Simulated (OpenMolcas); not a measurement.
# Ho³⁺ with 4 ligands (chloride): CASSCF levels and susceptibility

Which state of Ho³⁺ lies lowest among these ligands, how large is the field, and what χT follows?

Method: state-averaged CASSCF, spin-orbit coupling by RASSI with atomic mean-field integrals. Code: OpenMolcas 26.06.

**1. What is computed**

```
Species                           : Ho³⁺ (holmium, Z = 67, 64 electrons)
Basis                             : ANO-RCC-VDZP [7s6p4d2f1g], 140 functions with the ligands
Scalar Hamiltonian                : DKH2, point nucleus
Inactive shells                   : 1s 2s 2p 3s 3p 3d 4s 4p 4d 5s 5p of the metal, and all ligand shells
Active space                      : 10 electrons in 7 orbitals (4f)
Some configurations of this space : 4f¹⁰
Orbitals                          : optimised for the highest spin of each parity, averaged over all roots
```

The outer shells:

4f10
```
4f [↑↓][↑↓][↑↓][↑ ][↑ ][↑ ][↑ ]
```

Ho³⁺ is taken with 4 ligands (chloride) in tetrahedron coordination (Td) at 2.65 Å. A charge of +0.25 e stands 2.4 Å behind each ligand. Ligand basis ANO-RCC-VDZP. The distances are assumed, not relaxed.

```xyz
5

Ho    0.0000    0.0000    0.0000
Cl    1.5300    1.5300    1.5300
Cl    1.5300   -1.5300   -1.5300
Cl   -1.5300    1.5300   -1.5300
Cl   -1.5300   -1.5300    1.5300
```

The work runs as a chain of OpenMolcas steps in one folder; each step below is one input file. Labels, J, g values, rates, χT and fits are worked out afterwards by a script from the matrices that RASSI stores.

**2. Basis and integrals**

a.inp

```
&GATEWAY
Coord
5

Ho 0.0 0.0 0.0
Cl 1.529978 1.529978 1.529978
Cl 1.529978 -1.529978 -1.529978
Cl -1.529978 1.529978 -1.529978
Cl -1.529978 -1.529978 1.529978
Basis=Ho.ANO-RCC-VDZP,Cl.ANO-RCC-VDZP
Group=NoSym
NoMove
AngMom=0.0 0.0 0.0
AMFI
RICD
XField
4 Angstrom 0
2.915619 2.915619 2.915619 0.250000
2.915619 -2.915619 -2.915619 0.250000
-2.915619 2.915619 -2.915619 0.250000
-2.915619 -2.915619 2.915619 0.250000
&SEWARD
```

Run with:

```sh
$ OMP_NUM_THREADS=1 MOLCAS_MEM=2457 MOLCAS_PROJECT=a pymolcas a.inp > a.log
```

What it wrote:

```text
Basis set label: HO.ANO-RCC...7S6P4D2F1G.

      Electronic valence basis set:
      ------------------
      Associated Effective Charge  67.000000 au
      Associated Actual Charge     67.000000 au
      Nuclear Model: Point charge

      Shell  nPrim  nBasis  Cartesian Spherical Contaminant
         s      25       7        X
         p      22       6        X
         d      15       4                 X
         f      11       2                 X
         g       4       1                 X
                  Relativistic Douglas-Kroll-Hess integrals:
                    - DKH order of Hamiltonian: 2
                    - DKH order of Properties : 0
                  Atomic mean-field integrals
```

**3. Reference wave functions, quintets, 35 roots**

a.inp

```
&RASSCF
FileOrb=start.orb
Symmetry=1
Spin=5
nActEl=10 0 0
Inactive=63
Ras2=7
CIRoot=35 35 1
SDav=35
CIMx=300
Iter=150 100
PrWF=0.3
OrbListing=Nothing
MaxOrb=0
LevShft=1.0
>>> COPY $Project.JobIph JOB001
```

start.orb holds start orbitals that the driver prepared beforehand, or those of the step before.

What it wrote (excerpt; [...] marks lines left out):

```text
[...]
      Number of active orbitals                  7
[...]
      Spin quantum number                      2.0
[...]
      Active orbitals                            7
[...]
      Number of CSFs                            35
      Number of root(s) required                35
[...]
      Convergence after 16 iterations
[...]
      Natural orbitals and occupation numbers for root  1
      sym 1:   1.167319   1.000000   1.832681   1.167319   1.167319   1.832681   1.832681
      Natural orbitals and occupation numbers for root  2
      sym 1:   1.496125   1.205868   1.435252   1.496125   1.496125   1.435252   1.435252
      Natural orbitals and occupation numbers for root  3
      sym 1:   1.859193   1.037033   1.129083   1.743778   1.246005   1.817420   1.167488
::    RASSCF root number  1 Total energy: -14449.27499710
::    RASSCF root number  2 Total energy: -14449.27495028
::    RASSCF root number  3 Total energy: -14449.27493302
[...]
::    RASSCF root number 27 Total energy: -14449.14827058
::    RASSCF root number 28 Total energy: -14449.14784673
::    RASSCF root number 29 Total energy: -14449.14784673
::    RASSCF root number 30 Total energy: -14449.14784673
```

**4. CASSCF: triplets, 162 roots**

a.inp

```
&RASSCF
FileOrb=start.orb
Symmetry=1
Spin=3
nActEl=10 0 0
Inactive=63
Ras2=7
CIRoot=162 162 1
SDav=210
CIMx=300
Iter=150 100
PrWF=0.3
OrbListing=Nothing
MaxOrb=0
CIOnly
LevShft=1.0
>>> COPY $Project.JobIph JOB002
```

What it wrote (excerpt; [...] marks lines left out):

```text
[...]
      Number of active orbitals                  7
[...]
      Spin quantum number                      1.0
[...]
      Active orbitals                            7
[...]
      Number of CSFs                           210
      Number of root(s) required               162
[...]
      Natural orbitals and occupation numbers for root  1
      sym 1:   1.404860   1.422930   1.413975   1.440628   1.434293   1.444300   1.439014
      Natural orbitals and occupation numbers for root  2
      sym 1:   1.442569   1.423288   1.438007   1.405364   1.439807   1.416455   1.434511
      Natural orbitals and occupation numbers for root  3
      sym 1:   1.437580   1.422997   1.445115   1.440276   1.405548   1.438981   1.409503
::    RASSCF root number  1 Total energy: -14449.17883496
::    RASSCF root number  2 Total energy: -14449.17883496
::    RASSCF root number  3 Total energy: -14449.17883496
[...]
::    RASSCF root number 27 Total energy: -14449.14195920
::    RASSCF root number 28 Total energy: -14449.14195920
::    RASSCF root number 29 Total energy: -14449.14190395
::    RASSCF root number 30 Total energy: -14449.14190395
```

CIOnly: the orbitals of an earlier block are kept, and only the CI is solved.

**5. CASSCF: singlets, 162 roots**

a.inp

```
&RASSCF
FileOrb=start.orb
Symmetry=1
Spin=1
nActEl=10 0 0
Inactive=63
Ras2=7
CIRoot=162 162 1
SDav=196
CIMx=300
Iter=150 100
PrWF=0.3
OrbListing=Nothing
MaxOrb=0
CIOnly
LevShft=1.0
>>> COPY $Project.JobIph JOB003
```

What it wrote (excerpt; [...] marks lines left out):

```text
[...]
      Number of active orbitals                  7
[...]
      Spin quantum number                      0.0
[...]
      Active orbitals                            7
[...]
      Number of CSFs                           196
      Number of root(s) required               162
[...]
      Natural orbitals and occupation numbers for root  1
      sym 1:   1.274888   1.101879   1.594915   1.785942   1.316594   1.287115   1.638667
      Natural orbitals and occupation numbers for root  2
      sym 1:   1.269161   1.101897   1.756522   1.273430   1.327391   1.654876   1.616723
      Natural orbitals and occupation numbers for root  3
      sym 1:   1.282896   1.101884   1.778473   1.320148   1.273111   1.599787   1.643702
::    RASSCF root number  1 Total energy: -14449.12026557
::    RASSCF root number  2 Total energy: -14449.12026557
::    RASSCF root number  3 Total energy: -14449.12026557
[...]
::    RASSCF root number 27 Total energy: -14449.08901121
::    RASSCF root number 28 Total energy: -14449.08897846
::    RASSCF root number 29 Total energy: -14449.08897846
::    RASSCF root number 30 Total energy: -14449.08897846
```

CIOnly: the orbitals of an earlier block are kept, and only the CI is solved.

**6. State interaction with spin-orbit coupling**

a.inp

```
&RASSI
NrOfJobIphs=3 30 106 31
1 2 3 4 5 6 7 8 9 10 11 12 13 14 15 16 17 18 19 20 21 22 23 24 25 26 27
28 29 30
1 2 3 4 5 6 7 8 9 10 11 12 13 14 15 16 17 18 19 20 21 22 23 24 25 26 27
28 29 30 31 32 33 34 35 36 37 38 39 40 41 42 43 44 45 46 47 48 49 50 51
52 53 54 55 56 57 58 59 60 61 62 63 64 65 66 67 68 69 70 71 72 73 74 75
76 77 78 79 80 81 82 83 84 85 86 87 88 89 90 91 92 93 94 95 96 97 98 99
100 101 102 103 104 105 106
1 2 3 4 5 6 7 8 9 10 11 12 13 14 15 16 17 18 19 20 21 22 23 24 25 26 27
28 29 30 31
IphNames
JOB001
JOB002
JOB003
EJob
SpinOrbit
DIPRint=1.0
SOCoupling=1000.0
Subsets=2
Property=9
'ANGMOM' 1 'ANGMOM' 2 'ANGMOM' 3 'MLTPL  1' 1 'MLTPL  1' 2 'MLTPL  1' 3
'AMFI' 1 'AMFI' 2 'AMFI' 3
SOProperty=3
'ANGMOM' 1 'ANGMOM' 2 'ANGMOM' 3
```

Run with:

```sh
$ OMP_NUM_THREADS=1 MOLCAS_MEM=2457 MOLCAS_PROJECT=a pymolcas a.inp > a.log
```

What it wrote:

```text
SPIN-FREE ENERGIES:
  (Shifted by EMIN (a.u.) =     -14449.2749970967)

 SF State       Relative EMIN(au)   Rel lowest level(eV)    D:o, cm**(-1)

     1             0.0000000000        0.0000000000              0.0000
     2             0.0000468153        0.0012739091             10.2748
     3             0.0000640812        0.0017437391             14.0642
     4             0.0000640812        0.0017437391             14.0642
     5             0.0000640812        0.0017437391             14.0642
     6             0.0000843008        0.0022939406             18.5019
     7             0.0000843008        0.0022939406             18.5019
     8             0.0000843008        0.0022939406             18.5019
     9             0.0003508244        0.0095464196             76.9971
    10             0.0003508244        0.0095464196             76.9971
    11             0.0003908949        0.0106367909             85.7915
    12             0.0003908949        0.0106367909             85.7915
    13             0.0003908949        0.0106367909             85.7915
    14             0.0805908237        2.1929880321          17687.6413
    15             0.0807971490        2.1986024297          17732.9245
    16             0.0808276965        2.1994336699          17739.6289
    17             0.0808276965        2.1994336699          17739.6289
    18             0.0808276965        2.1994336699          17739.6289
    19             0.0808359959        2.1996595071          17741.4504
    20             0.0808359959        2.1996595071          17741.4504
    21             0.0808359959        2.1996595071          17741.4504
    31             0.0961622744        2.6167087907          21105.1797
    32             0.0961622744        2.6167087907          21105.1797
    33             0.0961622744        2.6167087907          21105.1797
    34             0.0961703054        2.6169273251          21106.9423
    35             0.0961703054        2.6169273251          21106.9423
    36             0.0961745132        2.6170418268          21107.8658
    37             0.0961745132        2.6170418268          21107.8658
    38             0.0961745132        2.6170418268          21107.8658
    39             0.0961812197        2.6172243179          21109.3377
    40             0.0962118377        2.6180574760          21116.0576
    41             0.0962118377        2.6180574760          21116.0576
    42             0.0962118377        2.6180574760          21116.0576
    43             0.0962123849        2.6180723666          21116.1777
    44             0.0962123849        2.6180723666          21116.1777
    45             0.0962123849        2.6180723666          21116.1777
    46             0.1228699294        3.3434611076          26966.8325
    47             0.1228699294        3.3434611076          26966.8325
    48             0.1228699294        3.3434611076          26966.8325
    49             0.1229016908        3.3443253797          26973.8033
Eigenvalues of complex Hamiltonian:
   -----------------------------------
  (Shifted by EMIN (a.u.) =     -14449.2749970967)

 SO State       Relative EMIN(au)   Rel lowest level(eV)    D:o, cm**(-1)

     1            -0.0366208673        0.0000000001              0.0000
     2            -0.0366208673        0.0000000000              0.0000
     3            -0.0366166732        0.0001141272              0.9205
     4            -0.0366166732        0.0001141273              0.9205
     5            -0.0366166732        0.0001141273              0.9205
     6            -0.0366082353        0.0003437339              2.7724
     7            -0.0366082353        0.0003437338              2.7724
     8            -0.0366082353        0.0003437338              2.7724
     9            -0.0364234085        0.0053731284             43.3372
    10            -0.0364234085        0.0053731283             43.3372
    11            -0.0364098770        0.0057413386             46.3070
    12            -0.0364098770        0.0057413385             46.3070
    13            -0.0364098770        0.0057413386             46.3070
    14            -0.0363974786        0.0060787162             49.0282
    15            -0.0363974786        0.0060787163             49.0282
    16            -0.0363974786        0.0060787162             49.0282
    17            -0.0363948069        0.0061514177             49.6145
    18            -0.0130540726        0.6412851529           5172.3136
    19            -0.0130540726        0.6412851528           5172.3136
    20            -0.0130540726        0.6412851530           5172.3136
    21            -0.0130388999        0.6416980236           5175.6436
    22            -0.0130388999        0.6416980236           5175.6436
    23            -0.0130261321        0.6420454517           5178.4458
    24            -0.0130261321        0.6420454517           5178.4458
    25            -0.0130261321        0.6420454517           5178.4458
    26            -0.0129844014        0.6431810034           5187.6046
    27            -0.0129532789        0.6440278890           5194.4352
    28            -0.0129532789        0.6440278890           5194.4352
    29            -0.0129532789        0.6440278889           5194.4352
    30            -0.0129412058        0.6443564159           5197.0850
    31            -0.0129412058        0.6443564159           5197.0850
    32            -0.0129412058        0.6443564160           5197.0850
    33             0.0040068345        1.1055360861           8916.7499
    34             0.0040158718        1.1057820034           8918.7333
    35             0.0040158718        1.1057820034           8918.7333
    36             0.0040158718        1.1057820034           8918.7333
    37             0.0040165308        1.1057999341           8918.8780
    38             0.0040165308        1.1057999342           8918.8780
    39             0.0040165308        1.1057999341           8918.8780
    40             0.0040788000        1.1074943677           8932.5445
    41             0.0040788000        1.1074943675           8932.5445
Weights of the five most important spin-orbit-free states for each spin-orbit state.

 SO State  Total energy (au)           Spin-free states, spin, and weights
 -------------------------------------------------------------------------------------------------------
    1        -0.036621       2 2.0  0.1708    1 2.0  0.1565    3 2.0  0.1135    8 2.0  0.1060    4 2.0  0.1017
    2        -0.036621       2 2.0  0.1708    1 2.0  0.1565    5 2.0  0.1098    4 2.0  0.1090    6 2.0  0.1081
    3        -0.036617       3 2.0  0.2068    1 2.0  0.1949    5 2.0  0.1468    7 2.0  0.1069    4 2.0  0.0974
    4        -0.036617       4 2.0  0.2259    1 2.0  0.1949    5 2.0  0.1395    6 2.0  0.1055    7 2.0  0.1031
    5        -0.036617       1 2.0  0.1949    5 2.0  0.1647    3 2.0  0.1586    4 2.0  0.1276    8 2.0  0.1155
    6        -0.036608       2 2.0  0.2462    8 2.0  0.2024    7 2.0  0.1950    6 2.0  0.0774    3 2.0  0.0725
    7        -0.036608       2 2.0  0.2462    7 2.0  0.1703    6 2.0  0.1641    8 2.0  0.1404    5 2.0  0.0769
    8        -0.036608       2 2.0  0.2462    6 2.0  0.2334    8 2.0  0.1320    7 2.0  0.1095    3 2.0  0.0777
    9        -0.036423      13 2.0  0.1462   12 2.0  0.1385    9 2.0  0.1372   10 2.0  0.1372    1 2.0  0.1011
   10        -0.036423      11 2.0  0.1654    9 2.0  0.1372   10 2.0  0.1372    1 2.0  0.1011   12 2.0  0.1002
   11        -0.036410      10 2.0  0.3373   12 2.0  0.1757   13 2.0  0.1229    3 2.0  0.0665    5 2.0  0.0595
   12        -0.036410       9 2.0  0.2147   11 2.0  0.2095   10 2.0  0.1371    4 2.0  0.0903   12 2.0  0.0843
```

These steps: 2.3 min of run time, 1 thread of Arm Neoverse V1, shared host.

States without spin-orbit coupling:

```tsv
state	degeneracy	E (cm-1)
5A2	1	0
5A1	1	10
5T2	3	14
5T1	3	19
5E	2	77
5T2	3	86
5A2	1	17688
5A1	1	17733
5T2	3	17740
5T1	3	17741
3T1	3	21105
3E	2	21107
3T2	3	21108
3A2	1	21109
triplet	6	21116
3T1	3	26967
3E	2	26974
3T2	3	26988
3T1	3	27014
5E	2	27811
5T1	3	27812
5A1	1	27813
5T2	3	27906
3E	2	29198
```

With spin-orbit coupling:

```csv
E (cm-1),Degeneracy,Label,2S+1
0.0,2,E,5
0.9,3,T1,5
2.8,3,T2,5
43.3,2,E,5
46.3,3,T1,5
49.0,3,T2,5
49.6,1,A1,5
5172,3,T1,5
5176,2,E,5
5178,3,T2,5
5188,1,A2,5
5194,3,T2,5
5197,3,T1,5
8917,1,A1,5
8919,3,T2,5
8919,3,T1,5
8933,2,E,5
8934,3,T2,5
8938,1,A2,5
11693,3,T1,5
11694,2,E,5
11705,3,T1,5
11709,3,T2,5
13861,2,E,5
```

The table of states holds 24 of 66 computed; the rest, higher up, is left out.

Powder χT (cm³ K/mol): 11.27 at 2 K, 12.29 at 5 K, 12.69 at 10 K, 13.16 at 20 K, 13.69 at 50 K, 13.84 at 100 K, 13.87 at 150 K, 13.88 at 200 K, 13.89 at 250 K, 13.90 at 300 K.

The orbitals of the open shell are 100 to 100 % metal; the Mulliken charge of the metal is +1.92 e.

Stevens parameters of the J = 8 multiplet, 50 cm⁻¹ wide (cm⁻¹): B40 = 8.595e-04, B44 = 4.297e-03, B60 = -4.309e-06, B64 = 9.049e-05.

**7. Summary of results**

```
                                            quantity                            value
                                              method                           CASSCF
                              spin-free ground state  5A2, 1-fold in its orbital part
first state of the same spin within the active space                 5A1 at 10.3 cm⁻¹
                                        lowest level   2-fold E, g = 0.00, 0.00, 0.00
                                          next level                         0.9 cm⁻¹
                                         χT at 300 K                  13.90 cm³ K/mol
                           effective moment at 300 K                         10.54 μB
```

In words: The spin-free ground state (5A2) is 1-fold and keeps the highest spin of the shell. The triplets, singlets rest on orbitals optimised for another spin in at least one step, which raises them against the optimised states. Not all states of the active space went into the spin-orbit step. High states of lower spin are left out of the spin-orbit mixing, and CASSCF puts spin-flip levels too high. Spin-orbit splittings of 6p shells come out too small at this level.
